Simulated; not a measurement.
Run this with the Python package of the program (0.2.0) and show what comes out.

Script `field.py`:
```python
# -*- coding: utf-8 -*-
"""Dipole of C2H2BrF in the field of point charges."""

import dft as az
import numpy as np


def main():
    mol = (
        az.Crystal.molecule()
        .atom("F", [-0.2719, 1.7691, 0.1343])
        .atom("C", [0.0554, 0.6084, -0.3471])
        .atom("C", [-0.1399, -0.4937, 0.3583])
        .atom("Br", [0.4593, -2.1772, -0.1982])
        .atom("H", [0.4925, 0.6839, -1.351])
        .atom("H", [-0.5532, -0.4544, 1.3575])
    )

    calc = mol.calculation()
    calc = calc.basis(gaussian="def2-SVPD")
    calc = calc.functional("b3lyp", dispersion="d3bj")
    calc = calc.forces()
    # charges +q and -q at -R and +R make a nearly even field 2 k q / R^2 at the centre
    centre = np.mean([site.position_ang for site in mol.cartesian_sites], axis=0)
    field = 2 * 14.399645 * 4.0 / 30.0 ** 2


    def dipole(axis, sign):
        arm = 30.0 * np.eye(3)[axis]
        pair = [{"charge": sign * 4.0, "position_ang": (centre - arm).tolist()}, {"charge": -sign * 4.0, "position_ang": (centre + arm).tolist()}]
        deck = calc.input().set(az.key.basis.gaussian.point_charges, pair)
        return np.array(az.Session.from_dict(deck).plan().execute().report["charge_distribution"]["dipole_moment_e_ang"])


    print(f"field {field:.4f} V/A")
    alpha = np.array([(dipole(axis, 1) - dipole(axis, -1)) / (2 * field) * 14.399645 for axis in range(3)])
    print("polarisability tensor (A^3)")
    print(np.array2string(alpha, precision=3, suppress_small=True))
    print(f"mean {np.trace(alpha) / 3:.3f} A^3 = {np.trace(alpha) / 3 / 0.14818471:.2f} bohr^3")


if __name__ == "__main__":
    main()
```

Output of `python field.py`:
```text
field 0.1280 V/A
polarisability tensor (A^3)
[[ 5.478 -0.551 -0.397]
 [-0.559  9.734 -0.254]
 [-0.399 -0.26   6.124]]
mean 7.112 A^3 = 47.99 bohr^3
```

Reading the output:
- The geometry is a force-field or estimated start, not a minimum of this method, and the basis set is short of its limit. The field of two point charges is only nearly even.
- b3lyp holds the VWN-RPA fit, as in Gaussian; the form of ORCA and Turbomole is b3lyp5.
- Finished in 32 s on 1 thread of Arm Neoverse V1 (shared host), peak memory 0.34 GiB.
